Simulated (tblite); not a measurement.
# singlet CH3AlBrO+ at 3 levels

Aim: a comparison of 3 runs (IPEA1-xTB, GFN2-xTB, GFN1-xTB) of singlet CH3AlBrO+. 

Program for the calculation: tblite 0.8.0.

31 further runs of the same task are left out: 31 set aside as unsound or not needed.

**1. The molecule**

CH3AlBrO+: 7 atoms, total charge +1, spin state singlet. SMILES of the parent species: `C[O][Al][Br]`. Geometry: a GFN2-xTB relaxation, a rough one for these elements and not checked as a minimum. This is one conformer, not always the lowest. That shape belongs to the parent species and isn't relaxed for this state.

Bond lengths: C1–O2 1.407 Å, O2–Al3 1.651 Å, Al3–Br4 2.319 Å, C1–H5 1.092 Å, C1–H6 1.091 Å, C1–H7 1.091 Å. Angles: C1–O2–Al3 179.2°, O2–Al3–Br4 145.1°, O2–C1–H5 109.7°, O2–C1–H6 109.5°, O2–C1–H7 109.4°, H5–C1–H6 109.3°, H5–C1–H7 109.4°, H6–C1–H7 109.4°.

**2. Energy and forces at IPEA1-xTB (run 1)**

The input, job.py:

```python
"""IPEA1-xTB energy and gradient with ASE"""
import json
import numpy as np
from ase import Atom, Atoms
from tblite.ase import TBLite
from ase.units import Debye

atoms = Atoms([
    Atom("C", (-0.447730, 0.617750, -0.931150)),
    Atom("O", (0.064850, -0.289310, 0.013900)),
    Atom("Al", (0.670430, -1.336800, 1.137110)),
    Atom("Br", (1.454800, -1.550390, 3.309180)),
    Atom("H", (0.015430, 1.596190, -0.789790)),
    Atom("H", (-1.527230, 0.707270, -0.802700)),
    Atom("H", (-0.230550, 0.255290, -1.936560)),
])
start = atoms.get_positions()

atoms.calc = TBLite(
    method="IPEA1-xTB",
    charge=1,
    multiplicity=1,
    accuracy=0.1,
    spin_polarization=1.0,
)
print(f"Energy: {atoms.get_potential_energy():.6f} eV")
print(f"Dipole: {np.linalg.norm(atoms.get_dipole_moment()) / Debye:.4f} D")
print("Charges:", np.round(atoms.get_charges(), 4))
print("Forces (eV/angstrom):")
for a, F in zip(atoms, atoms.get_forces()):
    print(f"{a.symbol:<2} {F[0]:11.6f} {F[1]:11.6f} {F[2]:11.6f}")
json.dump(dict(energy=atoms.get_potential_energy(), forces=atoms.get_forces().tolist(), dipole=atoms.get_dipole_moment().tolist(), charges=atoms.get_charges().tolist(),
               symbols=atoms.get_chemical_symbols(), start=start.tolist(), final=atoms.positions.tolist()), open("results.json", "w"))
```

Launch:

```bash
$ python job.py
```

Standard output:

```text
------------------------------------------------------------
  cycle        total energy    energy error   density error
------------------------------------------------------------
      1     -13.25817797945  -1.3363003E+01   3.8543359E-01
      2     -13.53295771355  -2.7477973E-01   1.8253015E-01
      3     -13.44704057413   8.5917139E-02   2.0174251E-01
      4     -13.65616694469  -2.0912637E-01   4.5846279E-02
      5     -13.66350118216  -7.3342375E-03   2.2042778E-02
      6     -13.66346207054   3.9111616E-05   2.2141264E-02
      7     -13.66783278535  -4.3707148E-03   1.0238493E-03
      8     -13.66783783351  -5.0481547E-06   7.4297246E-04
      9     -13.66784172343  -3.8899238E-06   3.0449674E-04
     10     -13.66784215750  -4.3406745E-07   8.7453116E-05
     11     -13.66784219501  -3.7508448E-08   4.5331284E-05
     12     -13.66784221102  -1.6008961E-08   1.0168038E-05
     13     -13.66784221117  -1.5064749E-10   8.4785372E-06
     14     -13.66784221174  -5.7159255E-10   3.1858024E-07
------------------------------------------------------------

 total:                                   0.022 sec
Energy: -371.920931 eV
Dipole: 6.5441 D
Charges: [ 0.0588 -0.2322  0.6929  0.1792  0.1094  0.0968  0.0952]
Forces (eV/angstrom):
C    -0.469673   -0.189592   -1.105959
O     1.307646   -1.074639    3.156509
Al   -0.098046    1.023292    0.302359
Br   -0.737949    0.101330   -2.093371
H     0.212140   -0.053420    0.108478
H    -0.119051   -0.025864   -0.054350
H    -0.095069    0.218892   -0.313666
```

Wall time 0.4 s (1 thread of Intel Xeon at 2.50GHz (Skylake/Cascade Lake), shared host).

**3. Energy and forces at GFN2-xTB (run 2)**

The input, script.py:

```python
"""GFN2-xTB energy and gradient"""
import json
import numpy as np
from tblite.interface import Calculator

symbols = ["C", "O", "Al", "Br", "H", "H", "H"]
numbers = np.array([6, 8, 13, 35, 1, 1, 1])
positions = np.array([  # bohr
    [-0.846087, 1.167378, -1.759618],
    [0.122549, -0.546717, 0.026267],
    [1.266929, -2.526186, 2.148826],
    [2.749174, -2.929812, 6.253444],
    [0.029158, 3.016362, -1.492487],
    [-2.886046, 1.336547, -1.516883],
    [-0.435676, 0.482428, -3.659568],
])

xtb = Calculator("GFN2-xTB", numbers, positions, charge=1, uhf=0)
xtb.set("accuracy", 0.1)
xtb.add("spin-polarization", 1.0)
wfn = xtb.singlepoint()

print(f"Energy: {wfn.get('energy') * 27.211386:.8f} eV")
eps = np.atleast_2d(wfn.get("orbital-energies")) * 27.211386
occ = np.atleast_2d(wfn.get("orbital-occupations"))
filled = occ.sum(axis=0) if eps.shape[0] == 1 else occ[0]
homo = np.nonzero(filled > 0.5)[0].max()
print("  MO   occupation   energy/eV")
for i in range(max(0, homo - 4), min(eps.shape[1], homo + 5)):
    print(f"{i + 1:4d} {filled[i]:10.4f} {eps[0, i]:12.4f}")
mu = wfn.get("dipole") * 2.541746
print(f"|mu|: {np.linalg.norm(mu):.4f} D, components " + " ".join(f"{c:.4f}" for c in mu))
q = wfn.get("charges")
g = wfn.get("gradient")
print("atom     charge      dE/dx        dE/dy        dE/dz   (Eh/bohr)")
for i, s in enumerate(symbols):
    print(f"{s:<2}{i + 1:<3} {q[i]:9.4f} {g[i, 0]:12.7f} {g[i, 1]:12.7f} {g[i, 2]:12.7f}")
print(f"gradient norm {np.linalg.norm(g):.6f} Eh/bohr")
out = {k: np.asarray(wfn.get(k)).tolist() for k in ("energy", "gradient", "charges", "dipole", "orbital-energies", "orbital-occupations")}
out.update(symbols=symbols, positions=(positions * 0.529177210903).tolist())
json.dump(out, open("results.json", "w"))
```

Launch:

```bash
$ python script.py
```

Standard output:

```text
------------------------------------------------------------
  cycle        total energy    energy error   density error
------------------------------------------------------------
      1     -12.06975210513  -1.2151756E+01   3.2996237E-01
      2     -12.29283474188  -2.2308264E-01   4.3769956E-01
      3     -12.36074148962  -6.7906748E-02   4.1980382E-01
      4     -12.10255792527   2.5818356E-01   3.9643568E-01
      5     -12.41281844847  -3.1026052E-01   8.6342572E-02
      6     -12.48236077654  -6.9542328E-02   6.2381821E-02
      7     -12.49669606043  -1.4335284E-02   2.2274427E-02
      8     -12.49815257950  -1.4565191E-03   1.6780425E-02
      9     -12.49823416915  -8.1589653E-05   1.3426125E-02
     10     -12.49581512564   2.4190435E-03   2.2545046E-02
     11     -12.49841945541  -2.6043298E-03   7.1275645E-03
     12     -12.49850806657  -8.8611162E-05   4.6433478E-03
     13     -12.49806565123   4.4241534E-04   1.0837874E-02
     14     -12.49852977511  -4.6412388E-04   2.3631532E-03
     15     -12.49853029267  -5.1756515E-07   1.4188555E-03
     16     -12.49853039997  -1.0729654E-07   3.5314132E-04
     17     -12.49853092703  -5.2705635E-07   1.3777984E-04
     18     -12.49853100156  -7.4536677E-08   4.0279448E-05
     19     -12.49853100231  -7.4875928E-10   7.9726199E-06
     20     -12.49853100242  -1.0478551E-10   3.3622793E-06
     21     -12.49853100235   6.9791284E-11   3.4292563E-06
     22     -12.49853100242  -7.2340356E-11   9.1810527E-07
------------------------------------------------------------

 total:                                   0.019 sec
Energy: -340.10235154 eV
  MO   occupation   energy/eV
   7     1.0000     -19.2747
   8     1.0000     -18.3873
   9     1.0000     -18.3740
  10     1.0000     -16.9313
  11     1.0000     -16.8957
  12     0.0000     -16.2330
  13     0.0000     -12.0499
  14     0.0000     -11.5254
  15     0.0000      -9.7441
|mu|: 6.9629 D, components 2.5056 -4.9612 4.1940
atom     charge      dE/dx        dE/dy        dE/dz   (Eh/bohr)
C 1      0.0126    0.0069059   -0.0033375    0.0146119
O 2     -0.2368   -0.0170856    0.0292230   -0.0329982
Al3      0.6524    0.0031443   -0.0327840   -0.0102510
Br4      0.2218    0.0086726    0.0054705    0.0286768
H 5      0.1173   -0.0021692    0.0020716   -0.0018695
H 6      0.1132    0.0000626    0.0009928   -0.0004991
H 7      0.1196    0.0004694   -0.0016365    0.0023291
gradient norm 0.068165 Eh/bohr
```

It took 0.35 s on 1 thread of Intel Xeon at 2.50GHz (Skylake/Cascade Lake), shared host.

**4. Energy and gradient at GFN1-xTB (run 3)**

The input, job.py:

```python
# GFN1-xTB energy and gradient
import json
import numpy as np
from tblite.interface import Calculator
from tblite.interface import symbols_to_numbers

geometry = """
C     -0.447730     0.617750    -0.931150
O      0.064850    -0.289310     0.013900
Al     0.670430    -1.336800     1.137110
Br     1.454800    -1.550390     3.309180
H      0.015430     1.596190    -0.789790
H     -1.527230     0.707270    -0.802700
H     -0.230550     0.255290    -1.936560
"""
lines = [l.split() for l in geometry.strip().splitlines()]
symbols = [l[0] for l in lines]
numbers = np.array(symbols_to_numbers(symbols))
positions = np.array([l[1:4] for l in lines], float) / 0.529177210903

tb = Calculator("GFN1-xTB", numbers, positions, charge=1, uhf=0)
tb.set("accuracy", 0.1)
res = tb.singlepoint()

print(f"total energy: {res.get('energy') * 627.5095:.8f} kcal/mol")
eps = np.atleast_2d(res.get("orbital-energies")) * 27.211386
occ = np.atleast_2d(res.get("orbital-occupations"))
filled = occ.sum(axis=0) if eps.shape[0] == 1 else occ[0]
homo = np.nonzero(filled > 0.5)[0].max()
print(f"HOMO {eps[0, homo]:.4f} eV")
if homo + 1 < eps.shape[1]:
    print(f"LUMO {eps[0, homo + 1]:.4f} eV, gap {eps[0, homo + 1] - eps[0, homo]:.4f} eV")
mu = res.get("dipole") * 2.541746
print(f"Dipole moment: {np.linalg.norm(mu):.4f} D, components " + " ".join(f"{c:.4f}" for c in mu))
q = res.get("charges")
g = res.get("gradient")
print("atom     charge      dE/dx        dE/dy        dE/dz   (Eh/bohr)")
for i, s in enumerate(symbols):
    print(f"{s:<2}{i + 1:<3} {q[i]:9.4f} {g[i, 0]:12.7f} {g[i, 1]:12.7f} {g[i, 2]:12.7f}")
print(f"gradient norm {np.linalg.norm(g):.6f} Eh/bohr")
out = {k: np.asarray(res.get(k)).tolist() for k in ("energy", "gradient", "charges", "dipole", "orbital-energies", "orbital-occupations")}
out.update(symbols=symbols, positions=(positions * 0.529177210903).tolist())
json.dump(out, open("results.json", "w"))
```

Launch:

```bash
$ python job.py
```

Standard output:

```text
------------------------------------------------------------
  cycle        total energy    energy error   density error
------------------------------------------------------------
      1     -12.81116523369  -1.2891255E+01   6.2869026E-01
      2     -13.08912479575  -2.7795956E-01   2.9879132E-01
      3     -12.99375415829   9.5370637E-02   3.0154013E-01
      4     -13.18695095349  -1.9319680E-01   7.5703684E-02
      5     -13.17138934342   1.5561610E-02   9.2235414E-02
      6     -13.19667281545  -2.5283472E-02   1.5384744E-02
      7     -13.19712506803  -4.5225258E-04   1.1077758E-02
      8     -13.19667124120   4.5382683E-04   1.5612791E-02
      9     -13.19748254619  -8.1130500E-04   2.5494407E-03
     10     -13.19750212248  -1.9576282E-05   3.7068758E-04
     11     -13.19750259394  -4.7145939E-07   8.9005298E-05
     12     -13.19750262138  -2.7442031E-08   1.1754461E-05
     13     -13.19750262146  -8.2538421E-11   1.0006277E-05
     14     -13.19750262181  -3.4436987E-10   8.5626433E-07
------------------------------------------------------------

 total:                                   0.014 sec
total energy: -8281.55827146 kcal/mol
HOMO -17.9018 eV
LUMO -16.6823 eV, gap 1.2195 eV
Dipole moment: 7.2565 D, components 2.4635 -5.8683 3.4857
atom     charge      dE/dx        dE/dy        dE/dz   (Eh/bohr)
C 1      0.2051    0.0110867   -0.0074357    0.0226745
O 2     -0.4235   -0.0231076    0.0249019   -0.0518408
Al3      0.8338    0.0020480   -0.0138128   -0.0022288
Br4      0.1557    0.0089351   -0.0009169    0.0255649
H 5      0.0808   -0.0026860   -0.0007598   -0.0010325
H 6      0.0731    0.0032373   -0.0002130    0.0005806
H 7      0.0750    0.0004865   -0.0017636    0.0062821
gradient norm 0.074368 Eh/bohr
```

It took 0.37 s on 1 thread of Intel Xeon at 2.50GHz (Skylake/Cascade Lake), shared host.

**5. The series**

```tsv
run	level	spin polarization	energy (Eh)	largest force (eV/Å)	wall time
1	IPEA1-xTB	1	-13.667842	3.582	0.4 s
2	GFN2-xTB	1	-12.498531	2.431	0.35 s
3	GFN1-xTB	–	-13.197503	3.187	0.37 s
```

**6. Results**

```
                       quantity         value
            run 3: total energy  -13.19750 Eh
             run 3: HOMO energy     -17.90 eV
             run 3: LUMO energy     -16.68 eV
           run 3: HOMO–LUMO gap       1.22 eV
run 3: largest force on an atom    3.187 eV/Å
```

In words: Force-field and semi-empirical energies have zeros of their own, so their totals don't compare. All runs together took 1.1 s, the longest 0.4 s.
